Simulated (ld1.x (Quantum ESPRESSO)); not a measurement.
**Be: generating and testing an ultrasoft potential**

Task: generate the file, and judge it by its errors in other configurations, its logarithmic derivatives, its ghosts and its cutoff.

Method: ld1.x (Quantum ESPRESSO) 7.5, PBE, scalar-relativistic.

### Step 1. Starting point

Typed settings, in words:

```
element                 : beryllium (Be, Z = 4)
type                    : ultrasoft
frozen core             : [He]
valence charge          : 2
reference configuration : 2s2 2p0
partial waves           : 2s (bound): rcut 1.50, rcutus 1.80 bohr; 2s channel at 2.9 Ry: rcut 1.50, rcutus 1.80 bohr; 2p (bound, empty): rcut 3.95, rcutus 4.65 bohr; 2p channel at 0.6 Ry: rcut 3.95, rcutus 4.65 bohr; 3d channel at -0.2 Ry: rcut 3.55, rcutus 4.82 bohr; 3d channel at 2.1 Ry: rcut 3.55, rcutus 4.82 bohr
local potential         : all-electron potential smoothed inside 2.05 bohr (lloc = -1)
core correction         : not asked for
augmentation charge     : PSQ, radius 1.25 bohr
```

The nodes and maxima of the atom's own shells, from an earlier all-electron run, set the scale for the radii.

All-electron outer shells of the reference configuration (PBE, scalar-relativistic, ld1.x):

```csv
shell,level (eV),outermost node (bohr),outermost maximum (bohr)
1s,-106.21,–,0.27
2s,-5.61,0.59,2.04
2p,-2.02,–,2.28
```

### Step 2. Generating the potential

Input file Be.in:

```
 &input
   title='Be', zed=4., rel=1, dft='PBE', iswitch=3,
   config='[He] 2s2 2p0 3d-2',
   nld=3, rlderiv=5.25, eminld=-2.0, emaxld=5.0, deld=0.02
 /
 &inputp
   pseudotype=3, tm=.true., lloc=-1, rcloc=2.05,
   nlcc=.false.,
   which_augfun='PSQ', rmatch_augfun=1.25,
   file_pseudopw='Be.UPF', file_wfcaegen='ae.wfc', file_wfcncgen='nc.wfc', file_beta='beta', file_chi='chi', file_wfcusgen='us.wfc'
 /
6
2S  1  0   2.00   0.00  1.50  1.80  0.0
2S  1  0   0.00   2.90  1.50  1.80  0.0
2P  2  1   0.00   0.00  3.95  4.65  0.0
2P  2  1   0.00   0.60  3.95  4.65  0.0
3D  3  2  -2.00  -0.20  3.55  4.82  0.0
3D  3  2  -2.00   2.10  3.55  4.82  0.0
 &test
   configts(1)='2s2 2p0'
 /
```

The run is started by

```bash
ld1.x < Be.in > Be.out
```

What the program wrote to Be.out (without the banner and most projector matrices):

```text
     Program LD1 v.7.5
     --------------------------- All-electron run ----------------------------

     Be
     scalar relativistic calculation

     atomic number is  4.00
     dft =PBE   lsd =0 sic =0 latt =0  beta=0.20 tr2=1.0E-14
     Exchange-correlation= PBE
                           (   1   4   3   4   0   0   0)
     mesh =1041 r(mesh) = 100.85720 a.u. xmin = -7.00 dx = 0.01250
     1 Ry =  13.60569312 eV, c = 137.03599908

     n l     nl                  e(Ry)          e(Ha)          e(eV)
     1 0     1S 1( 2.00)        -7.8065        -3.9033      -106.2130
     2 0     2S 1( 2.00)        -0.4123        -0.2062        -5.6098
     2 1     2P 1( 0.00)        -0.1484        -0.0742        -2.0185

     final scf error:  5.8E-15 reached in  21 iterations

     Etot =     -29.265949 Ry,     -14.632974 Ha,    -398.183518 eV

     Ekin =      29.133169 Ry,      14.566584 Ha,     396.376955 eV
     Encl =     -67.300390 Ry,     -33.650195 Ha,    -915.668457 eV
     Eh   =      14.340977 Ry,       7.170488 Ha,     195.118930 eV
     Exc  =      -5.439704 Ry,      -2.719852 Ha,     -74.010946 eV

     normalization and overlap integrals

     s(1S/1S) =  1.000000  <r> =   0.4208  <r2> =    0.2416  r(max) =   0.2661
     s(2S/2S) =  1.000000  <r> =   2.6034  <r2> =    8.1460  r(max) =   2.0415
     s(2P/2P) =  1.000000  <r> =   3.2186  <r2> =   13.2412  r(max) =   2.2846

     ------------------------ End of All-electron run ------------------------

     --------------------- Generating US pseudopotential ---------------------

      Generating local potential from pseudized AE potential:
      Matching radius rcloc =   2.0500

      Local pseudo, rcloc= 2.042 Estimated cut-off energy=     5.63 Ry
      Wfc-us  2S rcutus= 1.802  Estimated cut-off energy=    13.30 Ry
      Wfc-us  2S rcutus= 1.802  Estimated cut-off energy=    22.04 Ry
      Wfc-us  2P rcutus= 4.659  Estimated cut-off energy=     3.70 Ry
      Wfc-us  2P rcutus= 4.659  Estimated cut-off energy=     3.44 Ry
      Wfc-us  3D rcutus= 4.776  Estimated cut-off energy=     9.56 Ry
      Wfc-us  3D rcutus= 4.776  Estimated cut-off energy=     5.72 Ry

     Q pseudized with Bessel functions
     Expected ecutrho=     238.1120 due to l1=  2   l2=  2

     ------------------- End of pseudopotential generation -------------------

     [... the all-electron block is printed once more ...]


     Computing logarithmic derivative in   5.24605
     Computing logarithmic derivative in   5.24605
     Computing the partial wave expansion
     R is outside the sphere for l=    0 j= 0.00
     R is outside the sphere for l=    0 j= 0.00
     R is outside the sphere for l=    1 j= 0.00
     R is outside the sphere for l=    1 j= 0.00
     R is outside the sphere for l=    2 j= 0.00
     R is outside the sphere for l=    2 j= 0.00

     ---------------------- Testing the pseudopotential ----------------------

     Be
     scalar relativistic calculation

     atomic number is  4.00   valence charge is  2.00
     dft =PBE   lsd =0 sic =0 latt =0  beta=0.20 tr2=1.0E-14
     mesh =1041 r(mesh) = 100.85720 xmin = -7.00 dx = 0.01250

     n l     nl             e AE (Ry)        e PS (Ry)    De AE-PS (Ry)
     1 0     2S   1( 2.00)       -0.41231       -0.41231        0.00000
     2 1     2P   1( 0.00)       -0.14836       -0.14836        0.00000

     eps = 3.7E-16  iter =  3

     Etot =     -29.265949 Ry,     -14.632974 Ha,    -398.183518 eV
     Etotps =    -1.999409 Ry,      -0.999705 Ha,     -27.203348 eV

     Ekin =       0.620014 Ry,       0.310007 Ha,       8.435722 eV
     Encl =      -3.629642 Ry,      -1.814821 Ha,     -49.383795 eV
     Ehrt =       1.394431 Ry,       0.697216 Ha,      18.972206 eV
     Ecxc =      -0.766973 Ry,      -0.383487 Ha,     -10.435201 eV
     Epseu=       0.382760 Ry,       0.191380 Ha,       5.207721 eV

     ---------------------- End of pseudopotential test ----------------------
```

Run time: 0.89 s. Hardware: 1 thread of Neoverse-V1, shared host. This counts the later configuration tests of the new file too.

All-electron and pseudo partial waves u(r) = r·R(r), from the program's wave files:

| r (bohr) | 2s AE | 2s PS | 2p AE | 2p PS |
| --- | --- | --- | --- | --- |
| 0.241 | -0.2505 | 0.0946 | 0.0568 | 0.0082 |
| 0.482 | -0.1008 | 0.1913 | 0.1565 | 0.0321 |
| 0.723 | 0.1161 | 0.2905 | 0.2547 | 0.0698 |
| 0.964 | 0.3070 | 0.3890 | 0.3383 | 0.1186 |
| 1.205 | 0.4511 | 0.4804 | 0.4059 | 0.1746 |
| 1.446 | 0.5508 | 0.5566 | 0.4594 | 0.2339 |
| 1.687 | 0.6096 | 0.6097 | 0.4973 | 0.2922 |
| 1.928 | 0.6349 | 0.6349 | 0.5205 | 0.3457 |
| 2.169 | 0.6346 | 0.6346 | 0.5312 | 0.3914 |
| 2.410 | 0.6157 | 0.6157 | 0.5314 | 0.4267 |
| 2.651 | 0.5844 | 0.5844 | 0.5233 | 0.4505 |
| 2.892 | 0.5453 | 0.5453 | 0.5090 | 0.4624 |
| 3.133 | 0.5020 | 0.5020 | 0.4901 | 0.4634 |
| 3.374 | 0.4574 | 0.4574 | 0.4682 | 0.4549 |
| 3.615 | 0.4132 | 0.4132 | 0.4445 | 0.4391 |
| 3.856 | 0.3709 | 0.3709 | 0.4198 | 0.4183 |
| 4.097 | 0.3311 | 0.3311 | 0.3950 | 0.3948 |
| 4.338 | 0.2944 | 0.2944 | 0.3703 | 0.3704 |
| 4.579 | 0.2607 | 0.2607 | 0.3463 | 0.3463 |
| 4.820 | 0.2302 | 0.2302 | 0.3230 | 0.3230 |
| 5.061 | 0.2028 | 0.2028 | 0.3007 | 0.3007 |
| 5.302 | 0.1781 | 0.1781 | 0.2793 | 0.2793 |
| 5.543 | 0.1561 | 0.1561 | 0.2589 | 0.2589 |
| 5.784 | 0.1366 | 0.1366 | 0.2395 | 0.2395 |
| 6.025 | 0.1192 | 0.1192 | 0.2212 | 0.2212 |
| 6.266 | 0.1039 | 0.1039 | 0.2039 | 0.2039 |

### Step 3. Transferability test

Input file Be.test.in:

```
 &input
   title='Be', zed=4., rel=1, dft='PBE', iswitch=2,
   config='[He] 2s2 2p0 3d-2'
 /
 &test
   file_pseudo='Be.UPF', nconf=6,
   configts(1)='2s2 2p0',
   configts(2)='2s1 2p0',
   configts(3)='2s1.5 2p0',
   configts(4)='2s1 2p1',
   configts(5)='2s0 2p1',
   configts(6)='2s0 2p2'
 /
```

The run is started by

```bash
ld1.x < Be.test.in > Be.test.out
```

Be.test.out, the pseudopotential blocks:

```text
     ---------------------- Testing the pseudopotential ----------------------

     Be
     scalar relativistic calculation

     atomic number is  4.00   valence charge is  2.00
     dft =PBE   lsd =0 sic =0 latt =0  beta=0.20 tr2=1.0E-14
     mesh =1041 r(mesh) = 100.85720 xmin = -7.00 dx = 0.01250

     n l     nl             e AE (Ry)        e PS (Ry)    De AE-PS (Ry)
     1 0     2S   1( 2.00)       -0.41231       -0.41231        0.00000
     2 1     2P   1( 0.00)       -0.14836       -0.14836        0.00000

     eps = 3.8E-16  iter =  3

     Etot =     -29.265949 Ry,     -14.632974 Ha,    -398.183519 eV
     Etotps =    -1.999409 Ry,      -0.999705 Ha,     -27.203348 eV

     Ekin =       0.620014 Ry,       0.310007 Ha,       8.435722 eV
     Encl =      -3.629642 Ry,      -1.814821 Ha,     -49.383795 eV
     Ehrt =       1.394431 Ry,       0.697216 Ha,      18.972206 eV
     Ecxc =      -0.766973 Ry,      -0.383487 Ha,     -10.435201 eV
     Epseu=       0.382760 Ry,       0.191380 Ha,       5.207721 eV

     ---------------------- End of pseudopotential test ----------------------

     ---------------------- Testing the pseudopotential ----------------------

     Be
     [...]
     n l     nl             e AE (Ry)        e PS (Ry)    De AE-PS (Ry)
     1 0     2S   1( 1.00)       -1.00697       -1.00499       -0.00198
     2 1     2P   1( 0.00)       -0.71855       -0.71435       -0.00420

     eps = 1.2E-15  iter = 18

     Etot =     -28.563987 Ry,     -14.281994 Ha,    -388.632847 eV
     Etotps =    -1.297998 Ry,      -0.648999 Ha,     -17.660165 eV
     dEtot_ae =       0.701961 Ry
     dEtot_ps =       0.701411 Ry,   Delta E=       0.000550 Ry

     [...]
     ---------------------- End of pseudopotential test ----------------------

     ---------------------- Testing the pseudopotential ----------------------

     Be
     [...]
     n l     nl             e AE (Ry)        e PS (Ry)    De AE-PS (Ry)
     1 0     2S   1( 1.50)       -0.69809       -0.69773       -0.00035
     2 1     2P   1( 0.00)       -0.41669       -0.41595       -0.00074

     eps = 1.8E-15  iter = 11

     Etot =     -28.989532 Ry,     -14.494766 Ha,    -394.422676 eV
     Etotps =    -1.723054 Ry,      -0.861527 Ha,     -23.443337 eV
     dEtot_ae =       0.276417 Ry
     dEtot_ps =       0.276356 Ry,   Delta E=       0.000061 Ry

     [...]
     ---------------------- End of pseudopotential test ----------------------

     ---------------------- Testing the pseudopotential ----------------------

     Be
     [...]
     n l     nl             e AE (Ry)        e PS (Ry)    De AE-PS (Ry)
     1 0     2S   1( 1.00)       -0.45311       -0.45078       -0.00233
     2 1     2P   1( 1.00)       -0.18631       -0.18802        0.00171

     eps = 9.9E-16  iter = 16

     Etot =     -29.000445 Ry,     -14.500222 Ha,    -394.571149 eV
     Etotps =    -1.735751 Ry,      -0.867875 Ha,     -23.616089 eV
     dEtot_ae =       0.265504 Ry
     dEtot_ps =       0.263659 Ry,   Delta E=       0.001846 Ry

     [...]
     ---------------------- End of pseudopotential test ----------------------

     ---------------------- Testing the pseudopotential ----------------------

     Be
     [...]
     n l     nl             e AE (Ry)        e PS (Ry)    De AE-PS (Ry)
     1 0     2S   1( 0.00)       -1.01051       -1.00858       -0.00193
     2 1     2P   1( 1.00)       -0.72432       -0.73032        0.00600  !

     eps = 4.1E-16  iter = 10

     Etot =     -28.276661 Ry,     -14.138331 Ha,    -384.723579 eV
     Etotps =    -1.014235 Ry,      -0.507117 Ha,     -13.799367 eV
     dEtot_ae =       0.989287 Ry
     dEtot_ps =       0.985174 Ry,   Delta E=       0.004113 Ry

     [...]
     ---------------------- End of pseudopotential test ----------------------

     ---------------------- Testing the pseudopotential ----------------------

     Be
     [...]
     n l     nl             e AE (Ry)        e PS (Ry)    De AE-PS (Ry)
     1 0     2S   1( 0.00)       -0.48384       -0.47734       -0.00649  !
     2 1     2P   1( 2.00)       -0.21601       -0.21676        0.00075

     eps = 2.3E-16  iter = 10

     Etot =     -28.732990 Ry,     -14.366495 Ha,    -390.932239 eV
     Etotps =    -1.474102 Ry,      -0.737051 Ha,     -20.056180 eV
     dEtot_ae =       0.532959 Ry
     dEtot_ps =       0.525307 Ry,   Delta E=       0.007652 Ry

     [...]
     ---------------------- End of pseudopotential test ----------------------
```

Excitation and ionisation energies from 2s2 2p0, with the error of the potential.

| valence configuration | charge | ΔE all-electron (eV) | error AE − PS (meV) |
| --- | --- | --- | --- |
| 2s1 2p0 | +1 | 9.551 | +7.5 |
| 2s1.5 2p0 | +0.5 | 3.761 | +0.8 |
| 2s1 2p1 | 0 | 3.612 | +25 |
| 2s0 2p1 | +1 | 13.460 | +56 |
| 2s0 2p2 | 0 | 7.251 | +104 |

### Step 4. Scattering by logarithmic derivatives

Taken from the files of the generation run. The phase is arctan(r·u′/u) with u = r·R, unwrapped, with energies in Ry. A pole is an energy at which the radial function vanishes at the test radius. The pseudo phase is shifted by a multiple of π to meet the all-electron one at the reference energy. Levels narrower than the energy grid can be missing from the poles. The last column is the largest difference on the grid between −1 and +1 Ry.

| channel | radius (bohr) | reference (Ry) | poles AE | poles PS | window around the reference with phases within 0.05 rad (Ry) | largest difference near zero (rad) |
| --- | --- | --- | --- | --- | --- | --- |
| s | 5.25 | -0.41 | -0.37, 0.97, 3.09 | -0.37, 0.97, 3.09 | the whole range | 0.000 |
| p | 5.25 | -0.15 | -0.07, 1.08, 2.97 | -0.07, 1.06, 2.79 | below 1.5 | 0.009 |
| d | 5.25 | -0.20 | 0.72, 2.28, 4.62 | 0.39, 2.25, 4.23 | below 0.1 | 0.659 |

Phases (rad) along the scan:

```csv
E (Ry),d AE,d PS,s AE,s PS
-2.00,1.439,1.437,1.430,1.430
-1.52,1.421,1.419,1.406,1.406
-1.04,1.392,1.390,1.363,1.363
-0.56,1.338,1.336,1.174,1.174
-0.08,1.165,1.163,-1.925,-1.925
0.40,-1.099,-1.585,-4.104,-4.104
0.88,-1.665,-2.325,-4.680,-4.680
1.36,-2.770,-4.330,-4.838,-4.838
1.84,-4.584,-4.604,-5.532,-5.533
2.32,-4.721,-4.735,-7.667,-7.667
2.80,-4.829,-7.471,-7.812,-7.812
3.28,-5.513,-7.781,-7.879,-7.879
3.76,-7.685,-7.828,-7.953,-7.953
4.24,-7.809,-7.855,-8.215,-8.218
4.72,-7.864,-7.875,-10.700,-10.704
```

### Step 5. Plane-wave convergence, by spherical Bessel functions

A separate test, outside the generator: the pseudo-atom's Hamiltonian at the reference potential is diagonalised in spherical Bessel functions j_l(qr) that vanish at 20 bohr, with q² up to the cutoff.

All-electron valence levels (Ry): 2s -0.4123, 2p -0.1484. The lowest levels of each channel (Ry) by cutoff; the last column sums, over occupied levels, occupation times the distance from the level at 400 Ry. A positive value at high cutoff is not a bound level.

```csv
cutoff (Ry),s #1,p #1,d #1,f #1,Σ f·Δε (mRy)
6,-0.4091,-0.1484,0.0686,0.1138,6.5
8,-0.4114,-0.1484,0.0648,0.1138,1.7
10,-0.4121,-0.1484,0.0647,0.1138,0.5
12,-0.4123,-0.1484,0.0647,0.1138,0.1
15,-0.4123,-0.1484,0.0646,0.1138,0.1
400,-0.4123,-0.1484,0.0645,0.1138,0.0
```

The sum stays within 10 mRy from 6 Ry or less and within 1 mRy from 10 Ry. The sum leaves out empty levels, which can need more. Ghost test: no level below the all-electron spectrum of its channel (s, p, d, f tested).

### Step 6. Outcome

| quantity | value |
| --- | --- |
| cutoffs for 10 and 1 mRy, occupied levels | 6 Ry or less and 10 Ry |
| bound ghosts | none found |
| largest test error (AE − PS) | +104 meV, for 2s0 2p2 |
| largest phase difference near zero energy, channels read | 0.659 rad |
| lowest eigenvalue of the overlap (Bessel basis) | 0.012 (d) |
| density cutoff estimated by the generator | 238 Ry |

**Reading.** By total energies transferability is poor: the largest error is 104 meV on 7.3 eV, for 2s0 2p2. By its cutoff, 6 Ry or less for the looser tolerance, it is soft on the atom at that tolerance. No bound ghost shows below the valence levels. These are tests on the free atom; a crystal test is still owed.
